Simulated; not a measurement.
# NbSiB3: one candidate of a structure search

Aim: relax a trial structure of NbSiB3 and see where it ends.

Program: an electronic-structure code. Level of theory: DFT PBE, scalar-relativistic, plane waves, PAW. These are calculated values, not measurements.

## (1) The starting structure

It takes space group P6/mmm (No. 191, hexagonal). Conventional cell: a = 4.023 Å, b = 4.023 Å, c = 4.610 Å, α = 90.00°, β = 90.00°, γ = 120.00°. Nb (site symmetry 6/mmm) is surrounded by 2 Si at 2.31 Å. Si (site symmetry 6/mmm) is surrounded by 6 B at 2.01 Å and 2 Nb at 2.31 Å. B (site symmetry mmm) has 4 B at 2.01 Å and 2 Si at 2.01 Å as nearest neighbours.

Structure file:

```cif
data_structure
_symmetry_space_group_name_H-M 'P 1'
_symmetry_Int_Tables_number 1
_cell_length_a 4.0228
_cell_length_b 4.0228
_cell_length_c 4.6100
_cell_angle_alpha 90.000
_cell_angle_beta 90.000
_cell_angle_gamma 120.000
_cell_volume 64.61
loop_
_atom_site_label
_atom_site_type_symbol
_atom_site_fract_x
_atom_site_fract_y
_atom_site_fract_z
_atom_site_occupancy
Nb1 Nb 0.00000 0.00000 0.50000 1
Si1 Si 0.00000 0.00000 0.00000 1
B1 B 0.50000 0.00000 0.00000 1
B2 B 0.00000 0.50000 0.00000 1
B3 B 0.50000 0.50000 0.00000 1
```

Recipe of the guess: random cell by space group and Wyckoff sites (P6/mmm, No. 191). Lengths come from tabulated atomic sizes and are only a guess.

## (2) A first look at the guess

The input, input.yaml:

```yaml
crystal:
  lattice:
    - [4.02275664, 0.0, 0.0]
    - [-2.01137832, 3.48380944, 0.0]
    - [0.0, 0.0, 4.61003048]
  atoms:
    - { symbol: Nb, position: [0.0, 0.0, 0.5] }
    - { symbol: Si, position: [0.0, 0.0, 0.0] }
    - { symbol: B, position: [0.5, 0.0, 0.0] }
    - { symbol: B, position: [0.0, 0.5, 0.0] }
    - { symbol: B, position: [0.5, 0.5, 0.0] }
basis:
  ecutwfc: 420
kpoints:
  mp_grid: { grid: [6, 6, 4] }
hamiltonian:
  xc: pbe
scf:
  occupations: { method: gaussian, width: 0.1 }
  lower_state_search: "off"
output:
  forces: true
  stress: true
  eigenvalues: true
```

Run with:

```
> dft run input.yaml --threads 1 --pin off --max-ram 2048MiB --backend cpu --events-out ev --progress --plain --runs-dir out
```

Output (excerpt; [...] marks lines left out):

```text
Warning: RAYON_NUM_THREADS=1 ignored (pool sized by the plan → 1); use --threads N
[...]
Pseudopotentials: kind: paw
Pseudopotential: Nb, paw, valence charge 13, recommended cutoff 420 eV (normal), Nb.paw
Pseudopotential: Si, paw, valence charge 4, recommended cutoff 420 eV (normal), Si.paw
Pseudopotential: B, paw, valence charge 3, recommended cutoff 420 eV (normal), B.paw
Functional definition: PBE
[...]
Crystal: 5 atoms, lattice volume = 64.607 Å³
Basis set: ecut = 420 eV, 1287 PW (Γ), exchange–correlation on 54×54×64 points (8 copies of the dense FFT grid, shifted against one another)
Bands: 18, of which v1, the nominal top of the filled ones, is band 13 counted from 1 (12 counted from 0)
Symmetry: 24 space group operations
[...]
Fermi energy:    10.347320 eV
[...]
--- Forces (eV/Å), atoms counted from 1 ---
  atom   1  Nb     0.00000000    -0.00000000     0.00000000
  atom   2  Si    -0.00000000    -0.00000000     0.00000000
  atom   3  B     -0.00000000    -0.00000000    -0.00000000
  atom   4  B     -0.00000000     0.00000000     0.00000000
  atom   5  B     -0.00000000     0.00000000    -0.00000000
[...]
--- Stress (GPa, compression-positive) ---
       -8.603400       0.000000       0.000000
        0.000000      -8.603400      -0.000000
        0.000000      -0.000000       7.718577
  P = ⅓ Tr σ = -3.1627 GPa (-31.627 kbar)
--- Band table (eV; the first three rows and the last of 21) ---
  k-point 0: bands = ["-44.9347", "-21.0992", "-21.0322", "-21.0322", "-4.0567", "3.8779", "3.8779", "4.6087", "5.2797", "6.6578", "7.7458", "7.7458", "9.4726", "9.9145", "9.9145", "11.5254", "11.5254", "13.9487"]
[...]
```

It took 1.9 s on 1 thread of Arm Neoverse V1, shared host; peak memory 0.32 GiB.

Read-out: pressure -3.2 GPa, largest force 0.00 eV/Å, gap on this mesh none (metal). A guess like this is first relaxed loosely on the coarse mesh.

## (3) Coarse relaxation

Changes to input.yaml since step 2:

```diff
@@ -24 +24,6 @@
   eigenvalues: true
+relax:
+  adjacent_minimum: "off"
+  f_tol: 0.04
+  max_steps: 70
+  cell: { stress_tol: 0.4 }
```

Run with:

```
> dft run input.yaml --threads 1 --pin off --max-ram 2048MiB --backend cpu --events-out ev --progress --plain --runs-dir out
```

Output:

```text
Warning: RAYON_NUM_THREADS=1 ignored (pool sized by the plan → 1); use --threads N
Engine: dft, aarch64-unknown-linux-gnu
[... 5 set-up lines as earlier in the session ...]
  parameter kappa = 0.804
  parameter beta = 0.06672455060314922
  exchange = pbe_x(kappa = kappa, mu = beta*pi^2/3)
  correlation = pbe_c(beta = beta)
Crystal: 5 atoms, lattice volume = 64.607 Å³
Basis set: ecut = 420 eV, 1287 PW (Γ), exchange–correlation on 54×54×64 points (8 copies of the dense FFT grid, shifted against one another)
Bands: 18, of which v1, the nominal top of the filled ones, is band 13 counted from 1 (12 counted from 0)
[... 1 set-up line as earlier in the session ...]
Space group: P6/mmm (ITA 191), of the structure as read, at distance tolerance 4.0e-5 Å
k-points: 21 of 144
Non-local potential: Nb, projectors of the file, l = 0: 3, l = 1: 2, l = 2: 2, l = 3: 1
Non-local potential: Si, projectors of the file, l = 0: 2, l = 1: 2, l = 2: 2
Non-local potential: B, projectors of the file, l = 0: 2, l = 1: 2, l = 2: 1
PAW form: soft (Blöchl's): semilocal exchange-correlation on the pseudo side does not see the compensation charge
PAW one-centre angular grid: Nb, 590 points (default); XC on 64 Gauss nodes
PAW one-centre angular grid: Si, 110 points (default); XC on 64 Gauss nodes
PAW one-centre angular grid: B, 110 points (default); XC on 64 Gauss nodes
Initial density: superposition of atomic densities (neutral atoms: chi_scale 0, normalization atom), corrected by the library's trained network
Initial wavefunctions: pseudopotential atomic-orbital guess
Functional: x = pbe(κ = 0.804, μ = 0.2195149727645171), c = pbe(β = 0.06672455060314922)
SCF iter   1: F=—  HF=-5648.787544 eV  |F-HF|=—  |Δ(HF+E_count)|=         —  Δρ=1.25e-2  dr2=1.61e-1  ethr=1.77e-3  ⟨swp⟩=5.1  Hψ=2009  notcnv=0
preconditioner: auto → Kerker (q_TF=auto, 2.344 Å⁻¹)  [metal: Δε(μ)=0.083 eV  Ē_g=7.160 eV  σ=0.100 eV  W_gap=0.40  n_scr=20 (ndim 8)  ℏωp=19.6 eV  f_vac=0.000  D(μ)=2.35/eV (n_scr^D=20)]
SCF iter   2: F=—  HF=-5648.761965 eV  |F-HF|=—  |Δ(HF+E_count)|=   2.56e-2  Δρ=5.90e-3  dr2=2.35e-2  ethr=6.18e-4  ⟨swp⟩=1.0  Hψ=546  notcnv=0
SCF iter   3: F=—  HF=-5648.756631 eV  |F-HF|=—  |Δ(HF+E_count)|=   5.33e-3  Δρ=2.32e-3  dr2=5.04e-3  ethr=9.06e-5  ⟨swp⟩=1.5  Hψ=433  notcnv=0
SCF iter   4: F=—  HF=-5648.755496 eV  |F-HF|=—  |Δ(HF+E_count)|=   1.13e-3  Δρ=4.37e-4  dr2=3.09e-4  ethr=1.94e-5  ⟨swp⟩=2.1  Hψ=486  notcnv=0
SCF iter   5: F=—  HF=-5648.755458 eV  |F-HF|=—  |Δ(HF+E_count)|=   3.80e-5  Δρ=2.01e-4  dr2=5.42e-5  ethr=1.19e-6  ⟨swp⟩=2.5  Hψ=565  notcnv=0
SCF iter   6: F=—  HF=-5648.755494 eV  |F-HF|=—  |Δ(HF+E_count)|=   3.55e-5  Δρ=3.09e-5  dr2=1.07e-6  ethr=2.08e-7  ⟨swp⟩=1.8  Hψ=424  notcnv=0
SCF iter   7: F=—  HF=-5648.755494 eV  |F-HF|=—  |Δ(HF+E_count)|=   1.39e-7  Δρ=9.13e-6  dr2=1.46e-7  ethr=3.85e-10  ⟨swp⟩=7.0  Hψ=1784  notcnv=0
SCF iter   8: F=-5648.755494 eV  HF=-5648.755494 eV  |F-HF|=7.03e-10  |Δ(HF+E_count)|=   2.77e-9  Δρ=1.37e-6  dr2=1.23e-9  ethr=3.85e-10  ⟨swp⟩=4.0  Hψ=1155  notcnv=0
SCF 1 converged in 8 iterations: F = -5648.755494 eV  dr2 = 1.23e-9
relax step   1: F+E_penalty+E_count = -5648.75549400 eV  Δ(F+E_penalty+E_count) = +0.000e0 eV  max|allowed force component| = 1.336e-29 eV/Å  Δτ_max = 0.0000 Å  P = -3.163 GPa  Ω = 64.607 Å³  (8 SCF iters, dr2 threshold 1.00e-7 eV, accepted)
Crystal: 5 atoms, lattice volume = 64.571 Å³
Initial density: handed on by an earlier stage of this run
Initial wavefunctions: those handed on with the density
iter 1 solved again at ethr=7.40e-5 eV; its pass at ethr=3.10e-3 eV (dr2=1.92e-2 eV) is discarded
SCF iter   1: F=—  HF=-5648.850803 eV  |F-HF|=—  |Δ(HF+E_count)|=         —  Δρ=4.51e-3  dr2=1.79e-2  ethr=7.40e-5  ⟨swp⟩=1.0  Hψ=2341  notcnv=0
preconditioner: auto → Kerker (q_TF=auto, 2.344 Å⁻¹)  [metal: Δε(μ)=0.061 eV  Ē_g=7.059 eV  σ=0.100 eV  W_gap=0.33  n_scr=20 (ndim 8)  ℏωp=19.6 eV  f_vac=0.000  D(μ)=3.00/eV (n_scr^D=22)]
SCF iter   2: F=—  HF=-5648.846844 eV  |F-HF|=—  |Δ(HF+E_count)|=   3.96e-3  Δρ=2.48e-3  dr2=5.67e-3  ethr=6.88e-5  ⟨swp⟩=1.1  Hψ=380  notcnv=0
SCF iter   3: F=—  HF=-5648.845147 eV  |F-HF|=—  |Δ(HF+E_count)|=   1.70e-3  Δρ=4.20e-4  dr2=2.07e-4  ethr=2.18e-5  ⟨swp⟩=2.6  Hψ=620  notcnv=0
SCF iter   4: F=—  HF=-5648.845197 eV  |F-HF|=—  |Δ(HF+E_count)|=   5.06e-5  Δρ=9.62e-5  dr2=7.93e-6  ethr=7.95e-7  ⟨swp⟩=2.0  Hψ=480  notcnv=0
SCF iter   5: F=—  HF=-5648.845198 eV  |F-HF|=—  |Δ(HF+E_count)|=   3.84e-7  Δρ=2.39e-5  dr2=5.68e-7  ethr=3.05e-8  ⟨swp⟩=2.3  Hψ=522  notcnv=0
SCF iter   6: F=-5648.845198 eV  HF=-5648.845198 eV  |F-HF|=8.53e-9  |Δ(HF+E_count)|=   7.73e-8  Δρ=4.69e-6  dr2=2.46e-8  ethr=1.92e-9  ⟨swp⟩=5.0  Hψ=1595  notcnv=0
SCF 2 converged in 6 iterations: F = -5648.845198 eV  dr2 = 2.46e-8
relax step   2: F+E_penalty+E_count = -5648.84519762 eV  Δ(F+E_penalty+E_count) = -8.970e-2 eV  max|allowed force component| = 8.415e-31 eV/Å  Δτ_max = 0.0000 Å  P = -2.678 GPa  Ω = 64.571 Å³  energy of the carried Pulay correction = -1.082e-4 eV  (6 SCF iters, dr2 threshold 5.00e-7 eV, accepted)
Crystal: 5 atoms, lattice volume = 63.274 Å³
Basis set: ecut = 420 eV, 1239 PW (Γ), exchange–correlation on 54×54×64 points (8 copies of the dense FFT grid, shifted against one another)
iter 1 solved again at ethr=2.30e-4 eV; its pass at ethr=3.10e-3 eV (dr2=5.99e-2 eV) is discarded
SCF iter   1: F=—  HF=-5648.878636 eV  |F-HF|=—  |Δ(HF+E_count)|=         —  Δρ=5.67e-3  dr2=5.78e-2  ethr=2.30e-4  ⟨swp⟩=1.0  Hψ=2228  notcnv=0
preconditioner: auto → Kerker (q_TF=auto, 2.352 Å⁻¹)  [metal: Δε(μ)=0.091 eV  Ē_g=7.204 eV  σ=0.100 eV  W_gap=0.45  n_scr=20 (ndim 8)  ℏωp=19.8 eV  f_vac=0.000  D(μ)=2.70/eV (n_scr^D=22)]
SCF iter   2: F=—  HF=-5648.872133 eV  |F-HF|=—  |Δ(HF+E_count)|=   6.50e-3  Δρ=2.60e-3  dr2=1.09e-2  ethr=2.22e-4  ⟨swp⟩=1.0  Hψ=378  notcnv=0
SCF iter   3: F=—  HF=-5648.870403 eV  |F-HF|=—  |Δ(HF+E_count)|=   1.73e-3  Δρ=3.85e-4  dr2=1.01e-4  ethr=4.20e-5  ⟨swp⟩=1.1  Hψ=380  notcnv=0
SCF iter   4: F=—  HF=-5648.870470 eV  |F-HF|=—  |Δ(HF+E_count)|=   6.65e-5  Δρ=9.13e-5  dr2=7.14e-6  ethr=3.88e-7  ⟨swp⟩=2.1  Hψ=567  notcnv=0
SCF iter   5: F=—  HF=-5648.870470 eV  |F-HF|=—  |Δ(HF+E_count)|=   6.04e-7  Δρ=2.39e-5  dr2=1.16e-6  ethr=2.75e-8  ⟨swp⟩=2.3  Hψ=558  notcnv=0
SCF iter   6: F=-5648.870470 eV  HF=-5648.870470 eV  |F-HF|=6.50e-9  |Δ(HF+E_count)|=   5.11e-8  Δρ=4.56e-6  dr2=2.34e-8  ethr=1.92e-9  ⟨swp⟩=5.2  Hψ=1533  notcnv=0
SCF 3 converged in 6 iterations: F = -5648.870470 eV  dr2 = 2.34e-8
relax step   3: F+E_penalty+E_count = -5648.87047025 eV  Δ(F+E_penalty+E_count) = -2.527e-2 eV  max|allowed force component| = 1.104e-30 eV/Å  Δτ_max = 0.0000 Å  P = +0.512 GPa  Ω = 63.274 Å³  energy of the carried Pulay correction = +6.890e-4 eV  (6 SCF iters, dr2 threshold 5.00e-7 eV, accepted)
Crystal: 5 atoms, lattice volume = 63.509 Å³
Basis set: ecut = 420 eV, 1263 PW (Γ), exchange–correlation on 54×54×64 points (8 copies of the dense FFT grid, shifted against one another)
iter 1 solved again at ethr=6.92e-6 eV; its pass at ethr=3.10e-3 eV (dr2=1.80e-3 eV) is discarded
SCF iter   1: F=—  HF=-5648.870872 eV  |F-HF|=—  |Δ(HF+E_count)|=         —  Δρ=8.58e-4  dr2=1.81e-3  ethr=6.92e-6  ⟨swp⟩=1.0  Hψ=1830  notcnv=0
preconditioner: auto → Kerker (q_TF=auto, 2.351 Å⁻¹)  [metal: Δε(μ)=0.055 eV  Ē_g=7.150 eV  σ=0.100 eV  W_gap=0.30  n_scr=20 (ndim 8)  ℏωp=19.8 eV  f_vac=0.000  D(μ)=3.08/eV (n_scr^D=22)]
SCF iter   2: F=—  HF=-5648.870690 eV  |F-HF|=—  |Δ(HF+E_count)|=   1.81e-4  Δρ=3.69e-4  dr2=3.73e-4  ethr=6.92e-6  ⟨swp⟩=1.0  Hψ=378  notcnv=0
SCF iter   3: F=—  HF=-5648.870721 eV  |F-HF|=—  |Δ(HF+E_count)|=   3.13e-5  Δρ=6.41e-5  dr2=4.98e-6  ethr=1.43e-6  ⟨swp⟩=1.2  Hψ=383  notcnv=0
iter 4 did not close the SCF: its close was put off for the readings that it lacked (scf_convergence_deferred on its scf_iter line)
SCF iter   4: F=-5648.870720 eV  HF=-5648.870720 eV  |F-HF|=5.71e-8  |Δ(HF+E_count)|=   1.41e-6  Δρ=1.61e-5  dr2=2.65e-7  ethr=1.91e-8  ⟨swp⟩=2.6  Hψ=581  notcnv=0
iter 5 did not close the SCF: its close was put off for the readings that it lacked (scf_convergence_deferred on its scf_iter line)
SCF iter   5: F=-5648.870720 eV  HF=-5648.870720 eV  |F-HF|=5.31e-9  |Δ(HF+E_count)|=   8.93e-9  Δρ=3.73e-6  dr2=1.37e-8  ethr=1.02e-9  ⟨swp⟩=2.4  Hψ=523  notcnv=0
SCF iter   6: F=-5648.870720 eV  HF=-5648.870720 eV  |F-HF|=3.18e-11  |Δ(HF+E_count)|=   2.12e-9  Δρ=8.49e-7  dr2=5.39e-10  ethr=5.27e-11  ⟨swp⟩=2.0  Hψ=1064  notcnv=0
SCF 4 converged in 6 iterations: F = -5648.870720 eV  dr2 = 5.39e-10
relax step   4: F+E_penalty+E_count = -5648.87072005 eV  Δ(F+E_penalty+E_count) = -2.498e-4 eV  max|allowed force component| = 2.860e-31 eV/Å  Δτ_max = 0.0000 Å  P = +0.034 GPa  Ω = 63.509 Å³  energy of the carried Pulay correction = +5.258e-4 eV  (6 SCF iters, dr2 threshold 5.00e-7 eV, accepted)
Initial wavefunctions: pseudopotential atomic-orbital guess (no wavefunctions were taken with the density)
iter 1 solved again at ethr=5.10e-7 eV; its pass at ethr=3.10e-3 eV (dr2=1.33e-4 eV) is discarded
SCF iter   1: F=—  HF=-5648.870515 eV  |F-HF|=—  |Δ(HF+E_count)|=         —  Δρ=7.25e-5  dr2=3.20e-7  ethr=5.10e-7  ⟨swp⟩=2.5  Hψ=2890  notcnv=0
preconditioner: auto → Kerker (q_TF=auto, 2.351 Å⁻¹)  [metal: Δε(μ)=0.042 eV  Ē_g=7.157 eV  σ=0.100 eV  W_gap=0.23  n_scr=20 (ndim 8)  ℏωp=19.8 eV  f_vac=0.000  D(μ)=3.03/eV (n_scr^D=22)]
SCF iter   2: F=—  HF=-5648.870594 eV  |F-HF|=—  |Δ(HF+E_count)|=   7.87e-5  Δρ=3.85e-5  dr2=8.96e-8  ethr=1.23e-9  ⟨swp⟩=2.2  Hψ=587  notcnv=0
iter 3 did not close the SCF: its close was put off for the readings that it lacked (scf_convergence_deferred on its scf_iter line)
SCF iter   3: F=-5648.870594 eV  HF=-5648.870594 eV  |F-HF|=8.37e-10  |Δ(HF+E_count)|=   9.59e-7  Δρ=2.16e-6  dr2=1.18e-9  ethr=3.45e-10  ⟨swp⟩=2.0  Hψ=567  notcnv=0
iter 4 did not close the SCF: its close was put off for the readings that it lacked (scf_convergence_deferred on its scf_iter line)
SCF iter   4: F=-5648.870594 eV  HF=-5648.870594 eV  |F-HF|=4.55e-12  |Δ(HF+E_count)|=   1.17e-9  Δρ=6.82e-7  dr2=1.76e-10  ethr=4.54e-12  ⟨swp⟩=2.8  Hψ=665  notcnv=0
iter 5 did not close the SCF: its close was put off for the readings that it lacked (scf_convergence_deferred on its scf_iter line)
SCF iter   5: F=-5648.870594 eV  HF=-5648.870594 eV  |F-HF|=2.73e-12  |Δ(HF+E_count)|=  4.09e-11  Δρ=8.27e-8  dr2=4.73e-12  ethr=1.00e-12  ⟨swp⟩=1.9  Hψ=476  notcnv=0
SCF iter   6: F=-5648.870594 eV  HF=-5648.870594 eV  |F-HF|=9.09e-13  |Δ(HF+E_count)|=  1.82e-12  Δρ=1.88e-8  dr2=2.43e-13  ethr=1.00e-12  ⟨swp⟩=1.3  Hψ=901  notcnv=0
SCF 5 converged in 6 iterations: F = -5648.870594 eV  dr2 = 2.43e-13
relax step   5: F+E_penalty+E_count = -5648.87059448 eV  Δ(F+E_penalty+E_count) = +1.256e-4 eV  max|allowed force component| = 3.221e-31 eV/Å  Δτ_max = 0.0000 Å  P = +0.032 GPa  Ω = 63.509 Å³  stress off target by 1.29e-1 GPa  SCF on the basis re-selected at this cell (its energy is not comparable with the rows above)  (6 SCF iters)
basis re-selected at this cell: Δ(F+E_penalty+E_count) = +1.256e-4 eV, ΔP = -0.003 GPa vs the last step (what re-selecting the basis moved, of the pressure what is left beyond the Pulay correction that the steps carried, after the strain that the cell walked since its last selection, with what the two solves' SCF thresholds leave and, on support functions, any second-order correction that the steps lacked; it is no measure of the basis error at this ecutwfc). This SCF's stress stands 1.29e-1 GPa from its target on what of the cell is left free (relax.cell.stress_tol is 4.00e-1 GPa) and its largest allowed force component is 3.22e-31 eV/Å (relax.f_tol is 4.00e-2 eV/Å): within both
SCF converged after 6 iterations
Free energy (F): -5648.870594 eV
Harris-Foulkes:  -5648.870594 eV  (|F-HF|=9.09e-13)
Internal energy: -5648.855440 eV  (E = F + TS)
E sigma→0 (E₀):  -5648.863017 eV
Entropy (-TS):   -0.015154 eV (-3.031 meV/atom)
Fermi energy:    10.583561 eV
--- Per-component energies (eV) ---
  E_band       = -120.987268
  E_kinetic    = 579.385260
  E_local      = -1135.677929  (includes V_loc(G=0)·N_el)
  E_nonlocal   = 183.876347
  E_hartree    = 370.784531
  E_xc         = -325.194303
  E_vxc        = -371.682288  (∫ρ·V_xc dr)
  E_paw        = -3822.611946  (= ΣΔE_a)
  E_vpaw       = -118.457738  (= ΣTr[D̂ρ^β])
  E_aug_tail   = 0.000005  (compensation charges beyond the density's cutoff)
  E_ewald      = -1499.417405
  E_smearing   = -0.015154  (= −TS)
  E_closure    = 0.000000  (closes the sum)
  Σ components = -5648.870594   (vs F -5648.870594, Δ=0.00e0)
--- Forces (eV/Å), atoms counted from 1 ---
  atom   1  Nb    -0.00000000    -0.00000000     0.00000000
  atom   2  Si     0.00000000     0.00000000     0.00000000
  atom   3  B      0.00000000    -0.00000000     0.00000000
  atom   4  B      0.00000000     0.00000000     0.00000000
  atom   5  B     -0.00000000    -0.00000000     0.00000000
  max |Σ_I F_I| component: 4.36e-31 eV/Å
--- Stress (GPa, compression-positive) ---
       -0.017008      -0.000000       0.000000
        0.000000      -0.017008      -0.000000
        0.000000      -0.000000       0.129049
  P = ⅓ Tr σ = 0.0317 GPa (0.317 kbar)
--- Band table (eV; the first three rows and the last of 21) ---
  k-point 0: bands = ["-44.7473", "-20.8722", "-20.8220", "-20.8220", "-4.1980", "3.8875", "3.8875", "4.5321", "5.0496", "7.2128", "8.2050", "8.2050", "9.3604", "10.3282", "10.3282", "11.6316", "11.6316", "14.3352"]
  k-point 1: bands = ["-44.7470", "-20.8822", "-20.8217", "-20.8217", "-4.0228", "3.7432", "3.7432", "4.0402", "4.5445", "7.6120", "8.4317", "8.4317", "10.6494", "10.8806", "10.8806", "11.0544", "11.0544", "13.2106"]
  k-point 2: bands = ["-44.7466", "-20.8921", "-20.8214", "-20.8214", "-3.8316", "3.2870", "3.6115", "3.6115", "4.5569", "8.2452", "8.7860", "8.7860", "10.1585", "10.1585", "10.3648", "12.0218", "12.0218", "14.5145"]
  k-point 20: bands = ["-44.7434", "-20.8827", "-20.8553", "-20.8553", "-0.9648", "-0.4264", "-0.4264", "6.0825", "7.5413", "7.5413", "7.6430", "7.6430", "11.6613", "11.6613", "11.7681", "11.7681", "11.8094", "14.5067"]
--- Relaxed structure (4 steps of the walk, 4 accepted, 1 SCFs on fresh bases) ---
  F+E_penalty+E_count = -5648.87059448 eV   max|allowed force component| = 3.221e-31 eV/Å   (the final SCF, on the basis selected at the relaxed cell)
  cell:  # Å, volume = 63.5092 Å³
    - [3.9361231340042924, 5.068345791298045e-34, 2.3974080092171708e-33]
    - [-1.9680615670021462, 3.4087826264713383, -6.97067866273951e-34]
    - [2.0098433909681905e-33, 6.638014869252739e-34, 4.73335330708389]
  atoms:
    - { symbol: Nb, position: [-3.558773383923584e-34, -2.1382117680737565e-50, 0.5000000000000001] }
    - { symbol: Si, position: [1.6771559117913011e-34, 7.370973170199663e-35, 3.6380757144955317e-35] }
    - { symbol: B, position: [0.5, -1.8427432925499177e-35, -7.763549132368452e-35] }
    - { symbol: B, position: [8.890925914132305e-69, 0.5, 5.900993623033419e-35] }
    - { symbol: B, position: [0.5, 0.5, -5.021937050870627e-35] }
```

Wall time 8.8 s (1 thread of Arm Neoverse V1, shared host); peak memory 0.34 GiB.

Relaxation path:

| step | energy from step 1 (eV/cell) | largest force component (eV/Å) | pressure (GPa) | volume (Å³) |
| --- | --- | --- | --- | --- |
| 1 | 0.0000 | 0.0000 | -3.16 | 64.61 |
| 2 | -0.0897 | 0.0000 | -2.68 | 64.57 |
| 3 | -0.1150 | 0.0000 | 0.51 | 63.27 |
| 4 | -0.1152 | 0.0000 | 0.03 | 63.51 |
| 5 | -0.1151 | 0.0000 | 0.03 | 63.51 |

Step 1 is the start. Step 5 repeats the geometry before it on a plane-wave basis chosen anew for that cell, so its energy need not be comparable with the rows above.

|  | before | after | change |
| --- | --- | --- | --- |
| a (Å) | 4.023 | 3.936 | -2.2 % |
| b (Å) | 4.023 | 3.936 | -2.2 % |
| c (Å) | 4.610 | 4.733 | +2.7 % |
| volume (Å³/atom) | 12.92 | 12.70 | -1.7 % |
| shortest distance (Å) | 2.011 | 1.968 | -2.2 % |
| space group (0.01 Å) | P6/mmm | P6/mmm | same |

Forces and stress were held to the start's 24 operations: a distortion of lower symmetry was not tested.

## (4) Spin check on a coarse mesh

The input, input.yaml:

```yaml
crystal:
  lattice:
    - [3.936123134, 0.0, 0.0]
    - [-1.968061567, 3.4087826265, 0.0]
    - [0.0, 0.0, 4.7333533071]
  atoms:
    - { symbol: Nb, position: [0.0, 0.0, 0.5], spin: 1.0 }
    - { symbol: Si, position: [0.0, 0.0, 0.0] }
    - { symbol: B, position: [0.5, 0.0, 0.0] }
    - { symbol: B, position: [0.0, 0.5, 0.0] }
    - { symbol: B, position: [0.5, 0.5, 0.0] }
basis:
  ecutwfc: 420
kpoints:
  mp_grid: { grid: [6, 6, 4] }
hamiltonian:
  xc: pbe
scf:
  occupations: { method: gaussian, width: 0.1 }
  lower_state_search: "off"
output:
  forces: true
  stress: true
  eigenvalues: true
  populations: true
magnetization:
  spin_polarized: true
```

Run with:

```
> dft run input.yaml --threads 1 --pin off --max-ram 2048MiB --backend cpu --events-out ev --progress --plain --runs-dir out
```

Output (excerpt; [...] marks lines left out):

```text
[...]
SCF converged after 16 iterations
Magnetization: 0.0000 μB (13.0000 up, 13.0000 down)
Absolute magnetization: 0.0000 μB (∫|ρ↑−ρ↓|, with the PAW one-centre terms)
Spin contamination: 0.0000 ħ² per cell (⟨S²⟩ above its minimum at these occupations)
[...]
  k-point 0 ↑: bands = ["-44.7473", "-20.8722", "-20.8220", "-20.8220", "-4.1980", "3.8875", "3.8875", "4.5321", "5.0496", "7.2128", "8.2050", "8.2050", "9.3604", "10.3282", "10.3282", "11.6316", "11.6316", "14.3352", "14.3352"]
[...]
--- Löwdin populations: 5 sites ---
  site symbol       q [e]    m [muB]
     0     Nb     12.6599     0.0000
     1     Si      3.1165    -0.0000
     2      B      3.3224     0.0000
     3      B      3.3224     0.0000
     4      B      3.3224     0.0000
  spilling = 0.009862 (of n_electrons = 26.000000)
```

Run time: 6.1 s. Hardware: 1 thread of Arm Neoverse V1, shared host; peak memory 0.34 GiB.

By site:

```
atom  Löwdin electrons
 Nb1             12.66
 Si2              3.12
  B3              3.32
  B4              3.32
  B5              3.32
```

The Löwdin counts miss 0.26 of the 26 electrons, which the atomic orbitals do not span, so they are no charges.

The same cell is solved with trial moments on Nb. The largest site moment that stays is 0.00 μB and the cell's total 0.00 μB. The workflow keeps spin only above 0.25 μB on a site, so the next run goes without spin.

(Part 1 of 2 ends here.)
